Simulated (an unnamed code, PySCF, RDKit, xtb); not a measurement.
**Isomers of GeH2Cl2O2, a sample narrowed down**

A sample of isomers of GeH2Cl2O2 is drawn. Aim: find which of them has the lowest free energy at 298.15 K, then its properties. The sample is small against all isomers, and the most stable one of this formula need not be in it. One structure proposed beforehand is put among the starts (marked given), to see whether the search confirms or beats it.

The funnel: GFN2-xTB relaxations, single points with a density functional, relaxations at PBE0-D4/def2-SVP, harmonic vibrations, and a last energy at a higher level. All values are calculated.

**1. Candidates**

Isomers were taken from a list of plausible structures; this is a sample, not all of them. That gives 1 candidate.

Candidates are built by distance geometry, with a force field where one applies, in up to four conformers (letters a to d).

**2. Search with GFN2-xTB**

All 2 starts are relaxed the same way. One of them, c124a (given structure), in full:

Contents of start.xyz:

```xyz
7
c124a
Cl    -1.273500    -0.916000    -1.763900
Cl     0.873100     1.725800    -1.067500
Ge    -0.032600    -0.078100    -0.269700
O     -0.917500     0.267200     1.217000
O      1.221600    -1.253500     0.119300
H     -1.646100     0.981300     0.901800
H      1.836200    -0.794700     0.817300
```

Started as:

```bash
xtb start.xyz --gfn 2 --opt
```

Log (excerpt; [...] marks lines left out):

```text
* xtb version 6.7.1
[...]
          :  # basis functions                  40          :
[...]
          :  # electrons                        32          :
[...]
          :  Hamiltonian                  GFN2-xTB          :
[...]
          :  net charge                          0          :
          :  unpaired electrons                  0          :
[...]
   *** convergence criteria satisfied after 15 iterations ***
[...]
   *** GEOMETRY OPTIMIZATION CONVERGED AFTER 24 ITERATIONS ***
[...]
   *** convergence criteria satisfied after 3 iterations ***
[...]
         ::                     SUMMARY                     ::
         :::::::::::::::::::::::::::::::::::::::::::::::::::::
         :: total energy             -20.326367679363 Eh    ::
         :: gradient norm              0.000688959964 Eh/a0 ::
         :: HOMO-LUMO gap              5.901896252892 eV    ::
         ::.................................................::
         :: SCC energy               -20.376931614504 Eh    ::
         :: -> isotropic ES            0.036293385904 Eh    ::
         :: -> anisotropic ES         -0.003666490179 Eh    ::
         :: -> anisotropic XC         -0.001398192080 Eh    ::
         :: -> dispersion             -0.005566542747 Eh    ::
         :: repulsion energy           0.050563935141 Eh    ::
         :: add. restraining           0.000000000000 Eh    ::
         :: total charge               0.000000000000 e     ::
         :::::::::::::::::::::::::::::::::::::::::::::::::::::
[...]
        16        2.0000           -0.4480097             -12.1910 (HOMO)
        17                         -0.2311190              -6.2891 (LUMO)
[...]
          | TOTAL ENERGY              -20.326367679363 Eh   |
          | GRADIENT NORM               0.000688959964 Eh/α |
          | HOMO-LUMO GAP               5.901896252892 eV   |
           -------------------------------------------------
[...]
```

**3. What the search left**

2 of the 2 relaxations converged. 2 distinct structures remain:

```
label  start              SMILES after     spin  energy (kcal/mol)
c124a  given  [OH][Ge]([OH])([Cl])[Cl]  singlet                0.0
c124b  drawn  [OH][Ge]([OH])([Cl])[Cl]  singlet                1.6
```

**4. Single points on the low minima**

A choice of the minima (the low ones first, few conformers of a pattern, up to a cap) and the lowest that fell apart get a single point at r2SCAN-D4/def2-SVP on the tight-binding geometry, and one at HF/STO-3G for comparison. The lowest singlets are also tried as triplets at the same geometry (label ending in t). The first, c124a:

Contents of input.yaml:

```yaml
crystal:
  periodic: [false, false, false]
  atoms:
    - {symbol: Cl, position_ang: [-1.203783, -1.011250, -1.732937]}
    - {symbol: Cl, position_ang: [0.785991, 1.799151, -1.180800]}
    - {symbol: Ge, position_ang: [0.022689, 0.008592, -0.379756]}
    - {symbol: O, position_ang: [-0.817796, 0.338776, 1.114758]}
    - {symbol: O, position_ang: [1.324216, -1.036087, 0.056572]}
    - {symbol: H, position_ang: [-1.583559, 0.909522, 1.087041]}
    - {symbol: H, position_ang: [1.533442, -1.076705, 0.989422]}
basis:
  gaussian:
    orbitals: def2-SVP
hamiltonian:
  xc: r2scan
  dispersion: d4
scf:
  lower_state_search: "off"
output: {orbitals: {seedname: orbitals}}
```

Started as:

```bash
dft run input.yaml --threads 2 --pin off --max-ram 5220MiB --events-out events.jsonl --progress --plain --runs-dir runs
```

Log (excerpt; [...] marks lines left out):

```text
Warning: RAYON_NUM_THREADS=2 ignored (pool sized by the plan → 2); use --threads N
Functional definition: r2SCAN
  name "r2SCAN"
[...]
1143 factors; their error is unknown
[...]
mean field -85672.08092555 eV, -3148.3909033917 hartree, gradient 3.6e-6 eV, S^2 0.000000; 0 other end points of the search recorded, 0 dependent functions left out
reference -85672.08093322 eV, -3148.3909036738 hartree; 42, 42 occupied and 64, 64 virtual orbitals, 1143 factors
Total energy: -85672.12969221 eV, -3148.3926955334 hartree
Checks for a lower state left out: stability, starts, cluster_reference, orbital_swaps, neighbouring_geometries, increment
```

Wall time 2.4 s (2 threads of Arm Neoverse V1, shared host).

Relative energies in kcal/mol, each column from its lowest structure that stays in one piece:

```
 label                    SMILES     spin  GFN2-xTB  HF/STO-3G  r2SCAN-D4/def2-SVP
 c124a  [OH][Ge]([OH])([Cl])[Cl]  singlet       0.0        0.0                 0.0
 c124b  [OH][Ge]([OH])([Cl])[Cl]  singlet       1.6        4.1                 2.1
c124at  [OH][Ge]([OH])([Cl])[Cl]  triplet         –          –               146.3
```

**5. Relaxing the best candidates**

3 candidates are relaxed at PBE0-D4/def2-SVP (chosen among the lowest in one piece, with other spins of them). The first, c124a:

Changes to input.yaml since step 4:

```diff
@@ -1 +1,4 @@
+basis:
+  gaussian:
+    orbitals: def2-SVP
 crystal:
@@ -10,10 +13,8 @@
     - {symbol: H, position_ang: [1.533442, -1.076705, 0.989422]}
-basis:
-  gaussian:
-    orbitals: def2-SVP
 hamiltonian:
-  xc: r2scan
+  xc: pbe0
   dispersion: d4
+relax:
+  f_tol: 0.003
 scf:
-  lower_state_search: "off"
-output: {orbitals: {seedname: orbitals}}
+  lower_state_search: off
```

Started as:

```bash
dft run input.yaml --threads 2 --pin off --max-ram 5220MiB --events-out events.jsonl --progress --plain --runs-dir runs
```

Log:

```text
Warning: RAYON_NUM_THREADS=2 ignored (pool sized by the plan → 2); use --threads N
The last accepted step is kept in runs//last_step.txt (removed where the run ends without a failure and the disk answers)
Functional definition: PBE0
  name "PBE0"
  parameter a = 0.25
  parameter kappa = 0.804
  parameter beta = 0.06672455060314922
  exchange = (1 - a)*pbe_x(kappa = kappa, mu = beta*pi^2/3) + a*exact_x
  correlation = pbe_c(beta = beta)
these checks for a lower state are left out or cut short: stability, starts, cluster_reference, orbital_swaps, neighbouring_geometries, increment
1058 factors; integrals over basis functions are off by at most 2.3e-4 eV
mean field evaluation 1: about -85648.5667 eV, gradient 6.6e1 eV
mean field evaluation 2: about -85634.5172 eV, gradient 1.1e2 eV
mean field evaluation 4: about -85656.0286 eV, gradient 3.3e0 eV
mean field evaluation 8: about -85656.0701 eV, gradient 8.8e-2 eV
mean field evaluation 16: about -85656.0701 eV, gradient 9.0e-6 eV
mean field -85656.07009656 eV, -3147.8025162789 hartree, gradient 9.0e-6 eV, S^2 0.000000; 0 other end points of the search recorded, 0 dependent functions left out
the calculation of the forces begins
reference -85656.07011836 eV, -3147.8025170802 hartree; 42, 42 occupied and 64, 64 virtual orbitals, 1058 factors
relax step   1: F+E_penalty+E_count = -85656.25115710 eV  Δ(F+E_penalty+E_count) = +0.000e0 eV  max|allowed force component| = 8.254e-1 eV/Å  Δτ_max = 0.0000 Å  (14 SCF iters, accepted)
these checks for a lower state are left out or cut short: stability, starts, cluster_reference, orbital_swaps, neighbouring_geometries, increment
1058 factors; integrals over basis functions are off by at most 2.4e-4 eV
mean field -85656.12349983 eV, -3147.8044788128 hartree, gradient 1.5e-6 eV, S^2 0.000000; 0 other end points of the search recorded, 0 dependent functions left out
the calculation of the forces begins
reference -85656.12352167 eV, -3147.8044796155 hartree; 42, 42 occupied and 64, 64 virtual orbitals, 1058 factors
relax step   2: F+E_penalty+E_count = -85656.30335877 eV  Δ(F+E_penalty+E_count) = -5.220e-2 eV  max|allowed force component| = 2.076e-1 eV/Å  Δτ_max = 0.0704 Å  (19 SCF iters, accepted)
these checks for a lower state are left out or cut short: stability, starts, cluster_reference, orbital_swaps, neighbouring_geometries, increment
1058 factors; integrals over basis functions are off by at most 2.4e-4 eV
mean field -85656.12845225 eV, -3147.8046608111 hartree, gradient 1.9e-6 eV, S^2 0.000000; 0 other end points of the search recorded, 0 dependent functions left out
the calculation of the forces begins
reference -85656.12847403 eV, -3147.8046616114 hartree; 42, 42 occupied and 64, 64 virtual orbitals, 1058 factors
relax step   3: F+E_penalty+E_count = -85656.30821297 eV  Δ(F+E_penalty+E_count) = -4.854e-3 eV  max|allowed force component| = 1.291e-1 eV/Å  Δτ_max = 0.0158 Å  (20 SCF iters, accepted)
[... from here on, the SCF cycles and remarks between the steps are left out ...]
relax step   4: F+E_penalty+E_count = -85656.31234426 eV  Δ(F+E_penalty+E_count) = -4.131e-3 eV  max|allowed force component| = 9.951e-2 eV/Å  Δτ_max = 0.0409 Å  (19 SCF iters, accepted)
relax step   5: F+E_penalty+E_count = -85656.31354675 eV  Δ(F+E_penalty+E_count) = -1.202e-3 eV  max|allowed force component| = 6.545e-3 eV/Å  Δτ_max = 0.0359 Å  (20 SCF iters, accepted)
relax step   6: F+E_penalty+E_count = -85656.31372192 eV  Δ(F+E_penalty+E_count) = -1.752e-4 eV  max|allowed force component| = 3.578e-2 eV/Å  Δτ_max = 0.0215 Å  (20 SCF iters, accepted)
relax step   7: F+E_penalty+E_count = -85656.31432033 eV  Δ(F+E_penalty+E_count) = -5.984e-4 eV  max|allowed force component| = 1.077e-2 eV/Å  Δτ_max = 0.0291 Å  (20 SCF iters, accepted)
relax step   8: F+E_penalty+E_count = -85656.31133840 eV  Δ(F+E_penalty+E_count) = +2.982e-3 eV  max|allowed force component| = 3.802e-1 eV/Å  Δτ_max = 0.0656 Å  (19 SCF iters, rejected (line search))
relax step   9: F+E_penalty+E_count = -85656.31464107 eV  Δ(F+E_penalty+E_count) = -3.207e-4 eV  max|allowed force component| = 8.238e-3 eV/Å  Δτ_max = 0.0328 Å  (19 SCF iters, accepted)
relax step  10: F+E_penalty+E_count = -85656.31188277 eV  Δ(F+E_penalty+E_count) = +2.758e-3 eV  max|allowed force component| = 4.670e-1 eV/Å  Δτ_max = 0.0767 Å  (20 SCF iters, rejected (line search))
relax step  11: F+E_penalty+E_count = -85656.31472967 eV  Δ(F+E_penalty+E_count) = -8.860e-5 eV  max|allowed force component| = 2.276e-2 eV/Å  Δτ_max = 0.0214 Å  (20 SCF iters, accepted)
relax step  12: F+E_penalty+E_count = -85656.31452781 eV  Δ(F+E_penalty+E_count) = +2.019e-4 eV  max|allowed force component| = 1.366e-1 eV/Å  Δτ_max = 0.0489 Å  (19 SCF iters, rejected (line search))
relax step  13: F+E_penalty+E_count = -85656.31471121 eV  Δ(F+E_penalty+E_count) = +1.846e-5 eV  max|allowed force component| = 1.455e-2 eV/Å  Δτ_max = 0.0129 Å  (20 SCF iters, rejected (line search))
relax step  14: F+E_penalty+E_count = -85656.31477879 eV  Δ(F+E_penalty+E_count) = -4.913e-5 eV  max|allowed force component| = 4.338e-3 eV/Å  Δτ_max = 0.0064 Å  (15 SCF iters, accepted)
relax step  15: F+E_penalty+E_count = -85656.31479130 eV  Δ(F+E_penalty+E_count) = -1.250e-5 eV  max|allowed force component| = 4.607e-2 eV/Å  Δτ_max = 0.0242 Å  (20 SCF iters, accepted)
relax step  16: F+E_penalty+E_count = -85656.31481361 eV  Δ(F+E_penalty+E_count) = -2.231e-5 eV  max|allowed force component| = 1.722e-2 eV/Å  Δτ_max = 0.0038 Å  (14 SCF iters, accepted)
relax step  17: F+E_penalty+E_count = -85656.31482851 eV  Δ(F+E_penalty+E_count) = -1.490e-5 eV  max|allowed force component| = 6.022e-3 eV/Å  Δτ_max = 0.0027 Å  (14 SCF iters, accepted)
these checks for a lower state are left out or cut short: stability, starts, cluster_reference, orbital_swaps, neighbouring_geometries, increment
1058 factors; integrals over basis functions are off by at most 2.4e-4 eV
mean field evaluation 128: about -85656.1350 eV, gradient 1.2e-1 eV
mean field -85656.13507242 eV, -3147.8049040979 hartree, gradient 1.6e-6 eV, S^2 0.000000; 0 other end points of the search recorded, 0 dependent functions left out
the calculation of the forces begins
reference -85656.13509401 eV, -3147.8049048913 hartree; 42, 42 occupied and 64, 64 virtual orbitals, 1058 factors
relax step  18: F+E_penalty+E_count = -85656.31483031 eV  Δ(F+E_penalty+E_count) = -1.809e-6 eV  max|allowed force component| = 3.653e-4 eV/Å  Δτ_max = 0.0017 Å  (13 SCF iters, accepted)
Total energy: -85656.31485190 eV, -3147.8115108719 hartree
Atom 0 at    -1.185197    -0.998505    -1.825062 Å, force     0.000131     0.000247     0.000273 eV/Å
Atom 1 at     0.719609     1.796284    -1.139039 Å, force     0.000074    -0.000074     0.000041 eV/Å
Atom 2 at    -0.003077    -0.051379    -0.332892 Å, force    -0.000089    -0.000267    -0.000365 eV/Å
Atom 3 at    -0.898197     0.276822     1.137233 Å, force    -0.000200     0.000212    -0.000008 eV/Å
Atom 4 at     1.290699    -1.144886     0.080950 Å, force     0.000020    -0.000038     0.000172 eV/Å
Atom 5 at    -1.495644     1.030678     1.065184 Å, force    -0.000005    -0.000183     0.000068 eV/Å
Atom 6 at     1.633006    -0.977014     0.967927 Å, force     0.000068     0.000103    -0.000181 eV/Å
Dipole moment:    -0.080600     0.253499     0.359553 e Å
Checks for a lower state left out: stability, starts, cluster_reference, orbital_swaps, neighbouring_geometries, increment
```

Wall time 42 s (2 threads of Arm Neoverse V1, shared host).

Energy change by step (eV): 0.0000, -0.0522, -0.0571, -0.0612, -0.0624, -0.0626, -0.0632, -0.0602, -0.0635, -0.0607, -0.0636, -0.0634, -0.0636, -0.0636, -0.0636, -0.0637, -0.0637, -0.0637.

After the run. Bond lengths: Cl1–Ge3 2.126 Å, Cl2–Ge3 2.141 Å, Ge3–O4 1.752 Å, Ge3–O5 1.744 Å, O4–H6 0.965 Å, O5–H7 0.965 Å. Angles: Cl1–Ge3–Cl2 107.9°, Cl1–Ge3–O4 112.8°, Cl1–Ge3–O5 107.4°, Cl2–Ge3–O4 109.1°, Cl2–Ge3–O5 112.3°, O4–Ge3–O5 107.3°, Ge3–O4–H6 113.6°, Ge3–O5–H7 111.8°.

**6. The relaxed candidates**

```
 label     spin  r2SCAN-D4/def2-SVP (kcal/mol)  PBE0-D4/def2-SVP, relaxed (kcal/mol)     time                   note
 c124b  singlet                            2.1                                   0.0     55 s  same minimum as c124a
 c124a  singlet                            0.0                                   0.0     42 s                       
c124at  triplet                          146.3                                  84.6  3.4 min
```

c124b: Bond lengths: Cl1–Ge3 2.142 Å, Cl2–Ge3 2.126 Å, Ge3–O4 1.752 Å, Ge3–O5 1.744 Å, O4–H6 0.965 Å, O5–H7 0.965 Å. Angles: Cl1–Ge3–Cl2 107.9°, Cl1–Ge3–O4 109.1°, Cl1–Ge3–O5 112.3°, Cl2–Ge3–O4 112.8°, Cl2–Ge3–O5 107.4°, O4–Ge3–O5 107.3°, Ge3–O4–H6 113.6°, Ge3–O5–H7 111.9°.

c124a: Bond lengths: Cl1–Ge3 2.126 Å, Cl2–Ge3 2.141 Å, Ge3–O4 1.752 Å, Ge3–O5 1.744 Å, O4–H6 0.965 Å, O5–H7 0.965 Å. Angles: Cl1–Ge3–Cl2 107.9°, Cl1–Ge3–O4 112.8°, Cl1–Ge3–O5 107.4°, Cl2–Ge3–O4 109.1°, Cl2–Ge3–O5 112.3°, O4–Ge3–O5 107.3°, Ge3–O4–H6 113.6°, Ge3–O5–H7 111.8°.

c124at: Bond lengths: Cl1–Ge3 2.201 Å, Cl2–Ge3 2.633 Å, Ge3–O4 1.780 Å, Ge3–O5 1.861 Å, O4–H6 0.965 Å, O5–H7 0.973 Å. Angles: Cl1–Ge3–Cl2 144.6°, Cl1–Ge3–O4 110.1°, Cl1–Ge3–O5 101.2°, Cl2–Ge3–O4 102.6°, Cl2–Ge3–O5 61.6°, O4–Ge3–O5 95.8°, Ge3–O4–H6 114.4°, Ge3–O5–H7 108.6°.

**7. Vibrations and thermal terms**

The lowest few in one piece go on as finalists. Harmonic vibrations at PBE0-D4/def2-SVP test each finalist and give the zero-point energy and the thermal terms. The first, c124a:

Contents of input.yaml:

```yaml
crystal:
  periodic: [false, false, false]
  atoms:
    - symbol: Cl
      position_ang: [-1.185197, -0.998505, -1.825062]
    - symbol: Cl
      position_ang: [0.719609, 1.796284, -1.139039]
    - symbol: Ge
      position_ang: [-0.003077, -0.051379, -0.332892]
    - symbol: O
      position_ang: [-0.898197, 0.276822, 1.137233]
    - symbol: O
      position_ang: [1.290699, -1.144886, 0.080950]
    - symbol: H
      position_ang: [-1.495644, 1.030678, 1.065184]
    - symbol: H
      position_ang: [1.633006, -0.977014, 0.967927]
basis:
  gaussian:
    orbitals: def2-SVP
hamiltonian:
  xc: {name: PBE0}
  dispersion: d4
scf:
  lower_state_search: "off"
phonons: {}
```

Started as:

```bash
dft run input.yaml --threads 2 --pin off --max-ram 5220MiB --events-out events.jsonl --progress --plain --runs-dir runs
```

Log (excerpt; [...] marks lines left out):

```text
Warning: RAYON_NUM_THREADS=2 ignored (pool sized by the plan → 2); use --threads N
[... 2 set-up lines as earlier in the session ...]
[...]
1060 factors; integrals over basis functions are off by at most 2.4e-4 eV
[...]
mean field -85656.13505051 eV, -3147.8049032928 hartree, gradient 9.0e-6 eV, S^2 0.000000; 0 other end points of the search recorded, 0 dependent functions left out
[...]
Atom 5 at    -1.495644     1.030678     1.065184 Å, force    -0.000001    -0.000160     0.000071 eV/Å
Atom 6 at     1.633006    -0.977014     0.967927 Å, force     0.000027     0.000140    -0.000170 eV/Å
Dipole moment:    -0.080602     0.253499     0.359554 e Å
Vibrations: 92.06 137.56 154.69 200.05 215.76 238.66 267.83 425.37 461.75 743.27 773.42 895.39 915.60 3884.28 3895.79 cm⁻¹, zero-point energy 0.824588 eV
Checks for a lower state left out: stability, starts, cluster_reference, orbital_swaps, neighbouring_geometries, increment
```

Run time: 85 s. Hardware: 2 threads of Arm Neoverse V1, shared host.

**8. Zero-point energy and free-energy terms**

At 298.15 K and 1 atm, ideal gas, rigid rotor and harmonic oscillator:

```
 label                    SMILES     spin  point group  lowest mode (cm⁻¹)  zero-point (kcal/mol)  G − E (kcal/mol)
 c124a  [OH][Ge]([OH])([Cl])[Cl]  singlet           C1                  92                   19.0              -2.4
c124at  [OH][Ge]([OH])([Cl])[Cl]  triplet           C1                  36                   18.2              -4.7
```

Chiral structures get −RT ln 2 for their mirror image.

**9. Energies at the top level**

Each finalist gets a single point at CCSD(T)/def2-SVP + MP2/def2-TZVPP - MP2/def2-SVP.

c124a, CCSD(T)/def2-SVP:

Contents of input.yaml:

```yaml
crystal:
  periodic: [false, false, false]
  atoms:
    - {symbol: Cl, position_ang: [-1.185197, -0.998505, -1.825062]}
    - {symbol: Cl, position_ang: [0.719609, 1.796284, -1.139039]}
    - {symbol: Ge, position_ang: [-0.003077, -0.051379, -0.332892]}
    - {symbol: O, position_ang: [-0.898197, 0.276822, 1.137233]}
    - {symbol: O, position_ang: [1.290699, -1.144886, 0.080950]}
    - {symbol: H, position_ang: [-1.495644, 1.030678, 1.065184]}
    - {symbol: H, position_ang: [1.633006, -0.977014, 0.967927]}
basis:
  gaussian:
    orbitals: def2-SVP
correlation:
  method: ccsd_t
  frozen_orbitals: {Ge: 9, H: 0, O: 1, Cl: 5}
```

Started as:

```bash
dft run input.yaml --threads 2 --pin off --max-ram 5220MiB --events-out events.jsonl --progress --plain --runs-dir runs
```

Log (excerpt; [...] marks lines left out):

```text
Warning: RAYON_NUM_THREADS=2 ignored (pool sized by the plan → 2); use --threads N
Functional definition: HF
  name "HF"
[...]
991 factors; integrals over basis functions are off by at most 7.0e-4 eV
[...]
mean field -85572.40170739 eV, -3144.7277596893 hartree, gradient 1.4e-6 eV, S^2 0.000000; 0 other end points of the search recorded, 0 dependent functions left out
21 core orbitals not correlated: weight in the atoms' cores, before any rotation towards them, 1.000 or more for the frozen orbitals, at most 0.000 for the correlated occupied ones
reference -85572.40170739 eV, -3144.7277596893 hartree; 21, 21 occupied and 64, 64 virtual orbitals, 991 factors
second order -23.44208094 eV of doubles, -0.00000000 eV of singles
cycle   1  -23.42335378 eV  change    1.9e-2 eV  update   1.0e-1
[...]
cycle   8  -24.03873425 eV  change    1.7e-5 eV  update   3.6e-5
perturbative correction -0.56806620 eV, -0.0208760476 hartree
Total energy: -85597.00850783 eV, -3145.6320429266 hartree
```

It took 11 s on 2 threads of Arm Neoverse V1, shared host.

**10. c124a at MP2/def2-TZVPP**

Changes to input.yaml since step 9:

```diff
@@ -12,5 +12,5 @@
   gaussian:
-    orbitals: def2-SVP
+    orbitals: def2-TZVPP
 correlation:
-  method: ccsd_t
+  method: mp2
   frozen_orbitals: {Ge: 9, H: 0, O: 1, Cl: 5}
```

Started as:

```bash
dft run input.yaml --threads 2 --pin off --max-ram 5220MiB --events-out events.jsonl --progress --plain --runs-dir runs
```

Log (excerpt; [...] marks lines left out):

```text
Warning: RAYON_NUM_THREADS=2 ignored (pool sized by the plan → 2); use --threads N
[... 2 set-up lines as earlier in the session ...]
[...]
1392 factors; integrals over basis functions are off by at most 8.1e-4 eV
[...]
mean field -85593.74201530 eV, -3145.5120015400 hartree, gradient 2.1e-6 eV, S^2 0.000000; 0 other end points of the search recorded, 0 dependent functions left out
21 core orbitals not correlated: weight in the atoms' cores, before any rotation towards them, 1.000 or more for the frozen orbitals, at most 0.000 for the correlated occupied ones
reference -85593.74201530 eV, -3145.5120015400 hartree; 21, 21 occupied and 180, 180 virtual orbitals, 1392 factors
second order -29.99773373 eV of doubles, -0.00000000 eV of singles
Total energy: -85623.73974903 eV, -3146.6143979215 hartree
```

Run time: 6.6 s. Hardware: 2 threads of Arm Neoverse V1, shared host.

[end of part 1 of 2]
